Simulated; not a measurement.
# AlNi2: properties of a relaxed candidate, part 2 of 3

Aim: for this structure of AlNi2, see whether it has a gap, which orbitals make up the states near it and how charge is shared, tighten the relaxation and test it by its phonons.

DFT PBE, scalar-relativistic, plane waves, PAW. Earlier steps stand in the parts before.

### 3 Tight relaxation for the response runs, on the response runs' mesh and smearing

input.yaml reads:

```yaml
crystal:
  lattice:
    - [3.8414557, -1.8544978, 0.0]
    - [3.8414557, 1.8544978, 0.0]
    - [-1.1221959, 0.0, 4.8957143]
  atoms:
    - { symbol: Al, position: [0.344585, 0.344585, 0.191532] }
    - { symbol: Al, position: [0.655415, 0.655415, 0.808468] }
    - { symbol: Ni, position: [0.327773, 0.327773, 0.678819] }
    - { symbol: Ni, position: [0.672227, 0.672227, 0.321181] }
    - { symbol: Ni, position: [0.0, 0.0, 0.5] }
    - { symbol: Ni, position: [0.0, 0.0, 0.0] }
basis:
  ecutwfc: 420
kpoints:
  mp_grid: { grid: [12, 12, 8] }
hamiltonian:
  xc: pbe
scf:
  occupations: { method: fermi_dirac, width: 0.15 }
output:
  forces: true
  stress: true
  eigenvalues: true
relax:
  adjacent_minimum: "off"
  f_tol: 0.001
  max_steps: 60
  cell: { stress_tol: 0.01 }
```

Launch:

```sh
$ dft run input.yaml --threads 4 --pin off --max-ram 8192MiB --backend cpu --events-out ev --progress --plain --runs-dir out
```

What it wrote:

```text
Warning: RAYON_NUM_THREADS=4 ignored (pool sized by the plan → 4); use --threads N
band count auto-derived: 48 (N_el = 78.0; filled up to band 39; 47 by the electrons, moments and atoms)
Engine: dft, aarch64-unknown-linux-gnu
Pseudopotentials: kind: paw
Pseudopotential: Al, paw, valence charge 3, recommended cutoff 420 eV (normal), Al.paw
Pseudopotential: Ni, paw, valence charge 18, recommended cutoff 420 eV (normal), Ni.paw
Functional definition: PBE
  parameter kappa = 0.804
  parameter beta = 0.06672455060314922
  exchange = pbe_x(kappa = kappa, mu = beta*pi^2/3)
  correlation = pbe_c(beta = beta)
Crystal: 6 atoms, lattice volume = 69.754 Å³
Basis set: ecut = 420 eV, 1343 PW (Γ), exchange–correlation on 60×60×72 points (8 copies of the dense FFT grid, shifted against one another)
Bands: 48, of which v1, the nominal top of the filled ones, is band 39 counted from 1 (38 counted from 0)
Symmetry: 4 space group operations
Space group: C2/m (ITA 12), of the structure as read, at distance tolerance 4.1e-5 Å
k-points: 320 of 1152
Non-local potential: Al, projectors of the file, l = 0: 2, l = 1: 2, l = 2: 1
Non-local potential: Ni, projectors of the file, l = 0: 3, l = 1: 2, l = 2: 3, l = 3: 1
PAW form: soft (Blöchl's): semilocal exchange-correlation on the pseudo side does not see the compensation charge
PAW one-centre angular grid: Al, 110 points (default); XC on 64 Gauss nodes
PAW one-centre angular grid: Ni, 590 points (default); XC on 64 Gauss nodes
Initial density: superposition of atomic densities (neutral atoms: chi_scale 0, normalization atom), corrected by the library's trained network
Initial wavefunctions: pseudopotential atomic-orbital guess
Functional: x = pbe(κ = 0.804, μ = 0.2195149727645171), c = pbe(β = 0.06672455060314922)
SCF iter   1: F=—  HF=-24437.076366 eV  |F-HF|=—  |Δ(HF+E_count)|=         —  Δρ=8.70e-3  dr2=4.09e-2  ethr=1.77e-3  ⟨swp⟩=5.8  Hψ=57377  notcnv=0  defer=56
preconditioner: auto → Kerker (q_TF=auto, 2.780 Å⁻¹)  [metal: Δε(μ)=0.003 eV  Ē_g=7.160 eV  σ=0.150 eV  W_gap=0.01  n_scr=24 (ndim 8)  ℏωp=30.2 eV  f_vac=0.000  D(μ)=3.38/eV (n_scr^D=24)]
SCF iter   2: F=—  HF=-24437.073091 eV  |F-HF|=—  |Δ(HF+E_count)|=   3.27e-3  Δρ=3.27e-3  dr2=6.96e-3  ethr=5.25e-5  ⟨swp⟩=2.0  Hψ=18963  notcnv=0  defer=64
SCF iter   3: F=—  HF=-24437.072488 eV  |F-HF|=—  |Δ(HF+E_count)|=   6.03e-4  Δρ=5.81e-4  dr2=3.24e-4  ethr=8.93e-6  ⟨swp⟩=1.2  Hψ=15144  notcnv=0  defer=64
SCF iter   4: F=—  HF=-24437.072473 eV  |F-HF|=—  |Δ(HF+E_count)|=   1.59e-5  Δρ=2.01e-4  dr2=2.49e-5  ethr=4.15e-7  ⟨swp⟩=2.5  Hψ=23883  notcnv=0  defer=64
SCF iter   5: F=—  HF=-24437.072507 eV  |F-HF|=—  |Δ(HF+E_count)|=   3.46e-5  Δρ=1.19e-4  dr2=5.59e-6  ethr=3.19e-8  ⟨swp⟩=2.1  Hψ=21509  notcnv=0  defer=64
SCF iter   6: F=—  HF=-24437.072506 eV  |F-HF|=—  |Δ(HF+E_count)|=   1.40e-6  Δρ=3.80e-5  dr2=9.89e-7  ethr=7.17e-9  ⟨swp⟩=2.0  Hψ=23047  notcnv=0  defer=64
SCF iter   7: F=-24437.072506 eV  HF=-24437.072506 eV  |F-HF|=5.64e-8  |Δ(HF+E_count)|=   1.12e-7  Δρ=9.77e-6  dr2=6.53e-8  ethr=1.28e-10  ⟨swp⟩=6.8  Hψ=66150  notcnv=0
SCF 1 converged in 7 iterations: F = -24437.072506 eV  dr2 = 6.53e-8
relax step   1: F+E_penalty+E_count = -24437.07250560 eV  Δ(F+E_penalty+E_count) = +0.000e0 eV  max|allowed force component| = 2.620e-2 eV/Å  Δτ_max = 0.0000 Å  P = +0.399 GPa  Ω = 69.754 Å³  (7 SCF iters, dr2 threshold 1.00e-7 eV, accepted)
Crystal: 6 atoms, lattice volume = 69.838 Å³
Basis set: ecut = 420 eV, 1347 PW (Γ), exchange–correlation on 60×60×72 points (8 copies of the dense FFT grid, shifted against one another)
Initial density: handed on by an earlier stage of this run
Initial wavefunctions: those handed on with the density
iter 1 solved again at ethr=2.86e-8 eV; its pass at ethr=3.10e-3 eV (dr2=2.23e-5 eV) is discarded
SCF iter   1: F=—  HF=-24437.072743 eV  |F-HF|=—  |Δ(HF+E_count)|=         —  Δρ=2.16e-4  dr2=2.09e-5  ethr=2.86e-8  ⟨swp⟩=2.0  Hψ=62717  notcnv=0
preconditioner: auto → Kerker (q_TF=auto, 2.779 Å⁻¹)  [metal: Δε(μ)=0.002 eV  Ē_g=7.164 eV  σ=0.150 eV  W_gap=0.00  n_scr=24 (ndim 8)  ℏωp=30.1 eV  f_vac=0.000  D(μ)=3.41/eV (n_scr^D=24)]
SCF iter   2: F=—  HF=-24437.072776 eV  |F-HF|=—  |Δ(HF+E_count)|=   3.33e-5  Δρ=8.77e-5  dr2=4.61e-6  ethr=2.68e-8  ⟨swp⟩=1.0  Hψ=15360  notcnv=0
SCF iter   3: F=—  HF=-24437.072775 eV  |F-HF|=—  |Δ(HF+E_count)|=   1.15e-6  Δρ=2.87e-5  dr2=7.15e-7  ethr=5.91e-9  ⟨swp⟩=1.1  Hψ=16226  notcnv=0
iter 4 did not close the SCF: its close was put off for the readings that it lacked (scf_convergence_deferred on its scf_iter line)
SCF iter   4: F=-24437.072775 eV  HF=-24437.072775 eV  |F-HF|=1.25e-7  |Δ(HF+E_count)|=   1.85e-7  Δρ=1.46e-5  dr2=1.42e-7  ethr=9.17e-10  ⟨swp⟩=2.0  Hψ=21494  notcnv=0
iter 5 did not close the SCF: its close was put off for the readings that it lacked (scf_convergence_deferred on its scf_iter line)
SCF iter   5: F=-24437.072775 eV  HF=-24437.072775 eV  |F-HF|=8.38e-9  |Δ(HF+E_count)|=   2.83e-8  Δρ=3.70e-6  dr2=7.81e-9  ethr=1.82e-10  ⟨swp⟩=1.8  Hψ=21140  notcnv=0
SCF iter   6: F=-24437.072775 eV  HF=-24437.072775 eV  |F-HF|=9.53e-10  |Δ(HF+E_count)|=  7.71e-10  Δρ=1.24e-6  dr2=9.63e-10  ethr=1.00e-11  ⟨swp⟩=1.2  Hψ=45164  notcnv=0
SCF 2 converged in 6 iterations: F = -24437.072775 eV  dr2 = 9.63e-10
relax step   2: F+E_penalty+E_count = -24437.07277463 eV  Δ(F+E_penalty+E_count) = -2.690e-4 eV  max|allowed force component| = 1.663e-2 eV/Å  Δτ_max = 0.0013 Å  P = +0.184 GPa  Ω = 69.838 Å³  energy of the carried Pulay correction = -3.016e-5 eV  (6 SCF iters, dr2 threshold 6.00e-7 eV, accepted)
Crystal: 6 atoms, lattice volume = 69.914 Å³
Basis set: ecut = 420 eV, 1355 PW (Γ), exchange–correlation on 60×60×72 points (8 copies of the dense FFT grid, shifted against one another)
iter 1 solved again at ethr=4.97e-8 eV; its pass at ethr=3.10e-3 eV (dr2=3.88e-5 eV) is discarded
SCF iter   1: F=—  HF=-24437.072858 eV  |F-HF|=—  |Δ(HF+E_count)|=         —  Δρ=2.91e-4  dr2=3.77e-5  ethr=4.97e-8  ⟨swp⟩=2.0  Hψ=62831  notcnv=0
preconditioner: auto → Kerker (q_TF=auto, 2.779 Å⁻¹)  [metal: Δε(μ)=0.001 eV  Ē_g=7.158 eV  σ=0.150 eV  W_gap=0.00  n_scr=24 (ndim 8)  ℏωp=30.1 eV  f_vac=0.000  D(μ)=3.42/eV (n_scr^D=24)]
SCF iter   2: F=—  HF=-24437.072890 eV  |F-HF|=—  |Δ(HF+E_count)|=   3.13e-5  Δρ=1.31e-4  dr2=9.44e-6  ethr=4.84e-8  ⟨swp⟩=1.0  Hψ=15360  notcnv=0
SCF iter   3: F=—  HF=-24437.072888 eV  |F-HF|=—  |Δ(HF+E_count)|=   1.74e-6  Δρ=3.74e-5  dr2=1.11e-6  ethr=1.21e-8  ⟨swp⟩=2.0  Hψ=22838  notcnv=0
iter 4 did not close the SCF: its close was put off for the readings that it lacked (scf_convergence_deferred on its scf_iter line)
SCF iter   4: F=-24437.072888 eV  HF=-24437.072888 eV  |F-HF|=1.36e-7  |Δ(HF+E_count)|=   2.26e-7  Δρ=1.64e-5  dr2=1.64e-7  ethr=1.42e-9  ⟨swp⟩=2.6  Hψ=25299  notcnv=0
iter 5 did not close the SCF: its close was put off for the readings that it lacked (scf_convergence_deferred on its scf_iter line)
SCF iter   5: F=-24437.072888 eV  HF=-24437.072888 eV  |F-HF|=1.84e-8  |Δ(HF+E_count)|=   3.03e-8  Δρ=5.67e-6  dr2=1.71e-8  ethr=2.10e-10  ⟨swp⟩=1.9  Hψ=22976  notcnv=0
SCF iter   6: F=-24437.072888 eV  HF=-24437.072888 eV  |F-HF|=1.47e-9  |Δ(HF+E_count)|=   1.63e-9  Δρ=1.50e-6  dr2=1.46e-9  ethr=2.20e-11  ⟨swp⟩=2.0  Hψ=45373  notcnv=0
SCF 3 converged in 6 iterations: F = -24437.072888 eV  dr2 = 1.46e-9
relax step   3: F+E_penalty+E_count = -24437.07288767 eV  Δ(F+E_penalty+E_count) = -1.130e-4 eV  max|allowed force component| = 4.076e-3 eV/Å  Δτ_max = 0.0023 Å  P = -0.019 GPa  Ω = 69.914 Å³  energy of the carried Pulay correction = -5.774e-5 eV  (6 SCF iters, dr2 threshold 1.75e-7 eV, accepted)
Crystal: 6 atoms, lattice volume = 69.900 Å³
iter 1 solved again at ethr=8.60e-9 eV; its pass at ethr=3.10e-3 eV (dr2=6.70e-6 eV) is discarded
SCF iter   1: F=—  HF=-24437.072862 eV  |F-HF|=—  |Δ(HF+E_count)|=         —  Δρ=1.19e-4  dr2=6.20e-6  ethr=8.60e-9  ⟨swp⟩=2.0  Hψ=62749  notcnv=0
preconditioner: auto → Kerker (q_TF=auto, 2.779 Å⁻¹)  [metal: Δε(μ)=0.002 eV  Ē_g=7.159 eV  σ=0.150 eV  W_gap=0.00  n_scr=24 (ndim 8)  ℏωp=30.1 eV  f_vac=0.000  D(μ)=3.42/eV (n_scr^D=24)]
SCF iter   2: F=—  HF=-24437.072896 eV  |F-HF|=—  |Δ(HF+E_count)|=   3.43e-5  Δρ=5.26e-5  dr2=1.54e-6  ethr=7.95e-9  ⟨swp⟩=1.0  Hψ=15360  notcnv=0
SCF iter   3: F=—  HF=-24437.072896 eV  |F-HF|=—  |Δ(HF+E_count)|=   3.01e-7  Δρ=1.20e-5  dr2=1.38e-7  ethr=1.98e-9  ⟨swp⟩=2.6  Hψ=24704  notcnv=0
SCF iter   4: F=—  HF=-24437.072896 eV  |F-HF|=—  |Δ(HF+E_count)|=   2.82e-8  Δρ=6.73e-6  dr2=3.07e-8  ethr=1.77e-10  ⟨swp⟩=2.0  Hψ=21280  notcnv=0
SCF iter   5: F=—  HF=-24437.072896 eV  |F-HF|=—  |Δ(HF+E_count)|=   3.62e-9  Δρ=2.23e-6  dr2=3.03e-9  ethr=3.94e-11  ⟨swp⟩=1.0  Hψ=15362  notcnv=0
SCF iter   6: F=-24437.072896 eV  HF=-24437.072896 eV  |F-HF|=2.47e-10  |Δ(HF+E_count)|=  2.84e-10  Δρ=6.29e-7  dr2=2.21e-10  ethr=2.34e-12  ⟨swp⟩=4.0  Hψ=54902  notcnv=0
SCF 4 converged in 6 iterations: F = -24437.072896 eV  dr2 = 2.21e-10
relax step   4: F+E_penalty+E_count = -24437.07289562 eV  Δ(F+E_penalty+E_count) = -7.943e-6 eV  max|allowed force component| = 1.407e-3 eV/Å  Δτ_max = 0.0009 Å  P = +0.014 GPa  Ω = 69.900 Å³  energy of the carried Pulay correction = -5.250e-5 eV  (6 SCF iters, dr2 threshold 1.82e-9 eV, accepted)
Crystal: 6 atoms, lattice volume = 69.906 Å³
iter 1 solved again at ethr=8.94e-10 eV; its pass at ethr=3.10e-3 eV (dr2=6.98e-7 eV) is discarded
SCF iter   1: F=—  HF=-24437.072860 eV  |F-HF|=—  |Δ(HF+E_count)|=         —  Δρ=3.86e-5  dr2=6.56e-7  ethr=8.94e-10  ⟨swp⟩=2.0  Hψ=62771  notcnv=0
SCF iter   2: F=—  HF=-24437.072895 eV  |F-HF|=—  |Δ(HF+E_count)|=   3.50e-5  Δρ=1.55e-5  dr2=1.29e-7  ethr=8.41e-10  ⟨swp⟩=2.0  Hψ=18177  notcnv=0
SCF iter   3: F=—  HF=-24437.072895 eV  |F-HF|=—  |Δ(HF+E_count)|=   2.20e-8  Δρ=4.98e-6  dr2=1.79e-8  ethr=1.66e-10  ⟨swp⟩=2.0  Hψ=23279  notcnv=0
SCF iter   4: F=—  HF=-24437.072895 eV  |F-HF|=—  |Δ(HF+E_count)|=   3.29e-9  Δρ=1.76e-6  dr2=1.78e-9  ethr=2.30e-11  ⟨swp⟩=2.1  Hψ=20807  notcnv=0
iter 5 did not close the SCF: its close was put off for the readings that it lacked (scf_convergence_deferred on its scf_iter line)
SCF iter   5: F=-24437.072895 eV  HF=-24437.072895 eV  |F-HF|=4.15e-10  |Δ(HF+E_count)|=  3.35e-10  Δρ=8.32e-7  dr2=4.03e-10  ethr=2.28e-12  ⟨swp⟩=2.5  Hψ=26254  notcnv=0
SCF iter   6: F=-24437.072895 eV  HF=-24437.072895 eV  |F-HF|=7.28e-12  |Δ(HF+E_count)|=  3.64e-11  Δρ=1.63e-7  dr2=1.62e-11  ethr=1.00e-12  ⟨swp⟩=2.6  Hψ=46709  notcnv=0
SCF 5 converged in 6 iterations: F = -24437.072895 eV  dr2 = 1.62e-11
relax step   5: F+E_penalty+E_count = -24437.07289457 eV  Δ(F+E_penalty+E_count) = +1.051e-6 eV  max|allowed force component| = 1.062e-4 eV/Å  Δτ_max = 0.0002 Å  P = +0.000 GPa  Ω = 69.906 Å³  energy of the carried Pulay correction = -5.468e-5 eV  (6 SCF iters, dr2 threshold 1.48e-9 eV, accepted)
Initial wavefunctions: pseudopotential atomic-orbital guess (no wavefunctions were taken with the density)
iter 1 solved again at ethr=1.82e-7 eV; its pass at ethr=3.10e-3 eV (dr2=1.42e-4 eV) is discarded
SCF iter   1: F=—  HF=-24437.072888 eV  |F-HF|=—  |Δ(HF+E_count)|=         —  Δρ=1.37e-4  dr2=2.72e-7  ethr=1.82e-7  ⟨swp⟩=3.0  Hψ=94233  notcnv=0
preconditioner: auto → Kerker (q_TF=auto, 2.779 Å⁻¹)  [metal: Δε(μ)=0.002 eV  Ē_g=7.158 eV  σ=0.150 eV  W_gap=0.00  n_scr=24 (ndim 8)  ℏωp=30.1 eV  f_vac=0.000  D(μ)=3.42/eV (n_scr^D=24)]
SCF iter   2: F=—  HF=-24437.072940 eV  |F-HF|=—  |Δ(HF+E_count)|=   5.23e-5  Δρ=6.98e-5  dr2=7.05e-8  ethr=3.49e-10  ⟨swp⟩=2.0  Hψ=27057  notcnv=0
SCF iter   3: F=—  HF=-24437.072947 eV  |F-HF|=—  |Δ(HF+E_count)|=   7.00e-6  Δρ=8.95e-7  dr2=1.89e-10  ethr=9.04e-11  ⟨swp⟩=1.0  Hψ=15360  notcnv=0
SCF iter   4: F=—  HF=-24437.072947 eV  |F-HF|=—  |Δ(HF+E_count)|=  5.31e-10  Δρ=2.26e-7  dr2=1.19e-11  ethr=1.00e-12  ⟨swp⟩=1.4  Hψ=16284  notcnv=0
SCF iter   5: F=—  HF=-24437.072947 eV  |F-HF|=—  |Δ(HF+E_count)|=  7.28e-12  Δρ=9.18e-8  dr2=3.96e-12  ethr=1.00e-12  ⟨swp⟩=1.0  Hψ=15360  notcnv=0
iter 6 did not close the SCF: its close was put off for the readings that it lacked (scf_convergence_deferred on its scf_iter line)
SCF iter   6: F=-24437.072947 eV  HF=-24437.072947 eV  |F-HF|=7.28e-12  |Δ(HF+E_count)|=  7.28e-12  Δρ=2.15e-8  dr2=2.54e-13  ethr=1.00e-12  ⟨swp⟩=1.0  Hψ=15360  notcnv=0
iter 7 did not close the SCF: its close was put off for the readings that it lacked (scf_convergence_deferred on its scf_iter line)
SCF iter   7: F=-24437.072947 eV  HF=-24437.072947 eV  |F-HF|=3.64e-12  |Δ(HF+E_count)|=  3.64e-12  Δρ=1.76e-8  dr2=2.10e-13  ethr=1.00e-12  ⟨swp⟩=1.0  Hψ=15360  notcnv=0
iter 8 did not close the SCF: its close was put off for the readings that it lacked (scf_convergence_deferred on its scf_iter line)
SCF iter   8: F=-24437.072947 eV  HF=-24437.072947 eV  |F-HF|=0.00e0  |Δ(HF+E_count)|=  3.64e-12  Δρ=9.03e-9  dr2=4.78e-14  ethr=1.00e-12  ⟨swp⟩=1.0  Hψ=15360  notcnv=0
iter 9 did not close the SCF: its close was put off for the readings that it lacked (scf_convergence_deferred on its scf_iter line)
SCF iter   9: F=-24437.072947 eV  HF=-24437.072947 eV  |F-HF|=0.00e0  |Δ(HF+E_count)|=    0.00e0  Δρ=2.47e-9  dr2=3.96e-15  ethr=1.00e-12  ⟨swp⟩=1.0  Hψ=15360  notcnv=0
SCF iter  10: F=-24437.072947 eV  HF=-24437.072947 eV  |F-HF|=3.64e-12  |Δ(HF+E_count)|=  3.64e-12  Δρ=5.16e-10  dr2=1.73e-16  ethr=1.00e-12  ⟨swp⟩=2.5  Hψ=44745  notcnv=0
SCF 6 converged in 10 iterations: F = -24437.072947 eV  dr2 = 1.73e-16
relax step   6: F+E_penalty+E_count = -24437.07294705 eV  Δ(F+E_penalty+E_count) = -5.248e-5 eV  max|allowed force component| = 1.027e-4 eV/Å  Δτ_max = 0.0000 Å  P = +0.000 GPa  Ω = 69.906 Å³  stress off target by 1.90e-3 GPa  SCF on the basis re-selected at this cell (its energy is not comparable with the rows above)  (10 SCF iters)
basis re-selected at this cell: Δ(F+E_penalty+E_count) = -5.248e-5 eV, ΔP = +0.000 GPa vs the last step (what re-selecting the basis moved, of the pressure what is left beyond the Pulay correction that the steps carried, after the strain that the cell walked since its last selection, with what the two solves' SCF thresholds leave and, on support functions, any second-order correction that the steps lacked; it is no measure of the basis error at this ecutwfc). This SCF's stress stands 1.90e-3 GPa from its target on what of the cell is left free (relax.cell.stress_tol is 1.00e-2 GPa) and its largest allowed force component is 1.03e-4 eV/Å (relax.f_tol is 1.00e-3 eV/Å): within both
SCF converged after 10 iterations
Free energy (F): -24437.072947 eV
Harris-Foulkes:  -24437.072947 eV  (|F-HF|=3.64e-12)
Internal energy: -24436.802243 eV  (E = F + TS)
E sigma→0 (E₀):  -24436.937595 eV
Entropy (-TS):   -0.270704 eV (-45.117 meV/atom)
Fermi energy:    15.013332 eV
--- Per-component energies (eV) ---
  E_band       = -1297.208968
  E_kinetic    = 1187.207757
  E_local      = -16932.962533  (includes V_loc(G=0)·N_el)
  E_nonlocal   = 2567.676249
  E_hartree    = 7251.889763
  E_xc         = -422.070698
  E_vxc        = -499.799357  (∫ρ·V_xc dr)
  E_paw        = -7461.454386  (= ΣΔE_a)
  E_vpaw       = -2123.112602  (= ΣTr[D̂ρ^β])
  E_aug_tail   = 0.001992  (compensation charges beyond the density's cutoff)
  E_ewald      = -10627.090387
  E_smearing   = -0.270704  (= −TS)
  E_closure    = -0.000000  (closes the sum)
  Σ components = -24437.072947   (vs F -24437.072947, Δ=0.00e0)
--- Forces (eV/Å), atoms counted from 1 ---
  atom   1  Al    -0.00006886    -0.00000000     0.00008210
  atom   2  Al     0.00006886     0.00000000    -0.00008210
  atom   3  Ni     0.00010272     0.00000000     0.00002432
  atom   4  Ni    -0.00010272    -0.00000000    -0.00002432
  atom   5  Ni    -0.00000000     0.00000000    -0.00000000
  atom   6  Ni    -0.00000000    -0.00000000     0.00000000
  max |Σ_I F_I| component: 3.79e-29 eV/Å
--- Stress (GPa, compression-positive) ---
       -0.000657      -0.000000       0.000261
       -0.000000      -0.000159       0.000000
        0.000261       0.000000       0.001875
  P = ⅓ Tr σ = 0.0004 GPa (0.004 kbar)
--- Band table (eV; the first three rows and the last of 320) ---
  k-point 0: bands = ["-88.1310", "-88.1042", "-88.1001", "-87.9053", "-48.5738", "-48.5607", "-48.5501", "-48.5404", "-48.5183", "-48.5142", "-48.4877", "-48.4728", "-48.4640", "-48.3366", "-48.3365", "-48.2286", "4.6135", "9.9599", "10.0438", "11.1805", "11.4949", "11.5143", "11.9506", "12.0191", "12.0783", "12.3905", "12.5676", "12.5898", "13.2045", "13.5838", "13.6378", "13.6563", "13.9293", "14.0137", "14.0233", "14.2236", "14.2392", "14.5320", "15.5694", "16.7795", "17.0253", "18.0190", "18.7540", "19.0713", "20.2897", "22.1967", "22.3897", "22.6507"]
  k-point 1: bands = ["-88.1309", "-88.1043", "-88.1000", "-87.9053", "-48.5731", "-48.5608", "-48.5501", "-48.5404", "-48.5212", "-48.5103", "-48.4870", "-48.4726", "-48.4646", "-48.3378", "-48.3366", "-48.2293", "4.7125", "9.0410", "10.7562", "11.1861", "11.4814", "11.5291", "11.9206", "12.0096", "12.1438", "12.4146", "12.5481", "12.6138", "13.2243", "13.4889", "13.5344", "13.7431", "13.9638", "14.0241", "14.0435", "14.2065", "14.2498", "14.5523", "15.7997", "16.8275", "16.9441", "18.2438", "18.7545", "19.2360", "20.2593", "22.0604", "22.2636", "22.5182"]
  k-point 2: bands = ["-88.1308", "-88.1046", "-88.0998", "-87.9054", "-48.5713", "-48.5612", "-48.5502", "-48.5405", "-48.5241", "-48.5049", "-48.4850", "-48.4719", "-48.4662", "-48.3413", "-48.3366", "-48.2307", "5.0055", "8.0313", "11.1555", "11.2691", "11.4373", "11.5649", "11.8663", "12.0616", "12.2691", "12.4568", "12.4922", "12.6730", "13.2568", "13.4129", "13.4453", "13.7804", "13.8470", "14.0221", "14.0732", "14.1186", "14.2634", "14.6046", "16.5239", "16.7015", "17.2048", "18.7261", "18.8460", "19.6126", "20.1809", "21.2300", "22.3198", "22.4945"]
  k-point 319: bands = ["-88.1308", "-88.1038", "-88.1001", "-87.9059", "-48.5701", "-48.5602", "-48.5420", "-48.5416", "-48.5265", "-48.5097", "-48.4952", "-48.4640", "-48.4593", "-48.3432", "-48.3342", "-48.2383", "7.3624", "8.2580", "9.2308", "9.4936", "11.5020", "11.8825", "11.9152", "12.1856", "12.2288", "12.4987", "12.6355", "12.7805", "12.9409", "13.4667", "13.4746", "13.5091", "13.5706", "13.7276", "13.7311", "14.1361", "14.1810", "14.2013", "14.5124", "14.7775", "17.5854", "17.6074", "19.3524", "20.3290", "20.4016", "21.9175", "24.3267", "25.6426"]
--- Relaxed structure (5 steps of the walk, 5 accepted, 1 SCFs on fresh bases) ---
  F+E_penalty+E_count = -24437.07294705 eV   max|allowed force component| = 1.027e-4 eV/Å   (the final SCF, on the basis selected at the relaxed cell)
  cell:  # Å, volume = 69.9056 Å³
    - [3.8448365644612754, -1.857290369239054, 0.00017980439367247086]
    - [3.8448365644612754, 1.857290369239054, 0.00017980439367247102]
    - [-1.1229543940509905, 2.407859874216353e-19, 4.894629896316772]
  atoms:
    - { symbol: Al, position: [0.3443365860018298, 0.3443365860018298, 0.19074199567370947] }
    - { symbol: Al, position: [0.6556634139981703, 0.6556634139981703, 0.8092580043262904] }
    - { symbol: Ni, position: [0.327773874029612, 0.327773874029612, 0.6780973674856816] }
    - { symbol: Ni, position: [0.6722261259703879, 0.6722261259703879, 0.32190263251431833] }
    - { symbol: Ni, position: [0.0, 0.0, 0.5] }
    - { symbol: Ni, position: [-5.879944225340101e-22, -5.879944225340101e-22, 7.376083558447107e-36] }
```

Wall time 76 s (4 threads of Arm Neoverse V2, shared host); peak memory 0.99 GiB.

Relaxation path:

| step | energy from step 1 (eV/cell) | largest force component (eV/Å) | pressure (GPa) | volume (Å³) |
| --- | --- | --- | --- | --- |
| 1 | 0.0000 | 0.0262 | 0.40 | 69.75 |
| 2 | -0.0003 | 0.0166 | 0.18 | 69.84 |
| 3 | -0.0004 | 0.0041 | -0.02 | 69.91 |
| 4 | -0.0004 | 0.0014 | 0.01 | 69.90 |
| 5 | -0.0004 | 0.0001 | 0.00 | 69.91 |
| 6 | -0.0004 | 0.0001 | 0.00 | 69.91 |

Step 1 is the start. Step 6 repeats the geometry before it on a plane-wave basis chosen anew for that cell, so its energy need not be comparable with the rows above.

Lengths and angles in the start's conventional setting:

|  | before | after | change |
| --- | --- | --- | --- |
| a (Å) | 7.683 | 7.690 | +0.1 % |
| b (Å) | 3.709 | 3.715 | +0.2 % |
| c (Å) | 5.023 | 5.022 | 0.0 % |
| volume (Å³/atom) | 11.63 | 11.65 | +0.2 % |
| shortest distance (Å) | 2.450 | 2.455 | +0.2 % |
| space group (0.01 Å) | C2/m | C2/m | same |

Forces and stress were held to the start's 4 operations: a distortion of lower symmetry was not tested.

(Continued in part 3 of 3.)
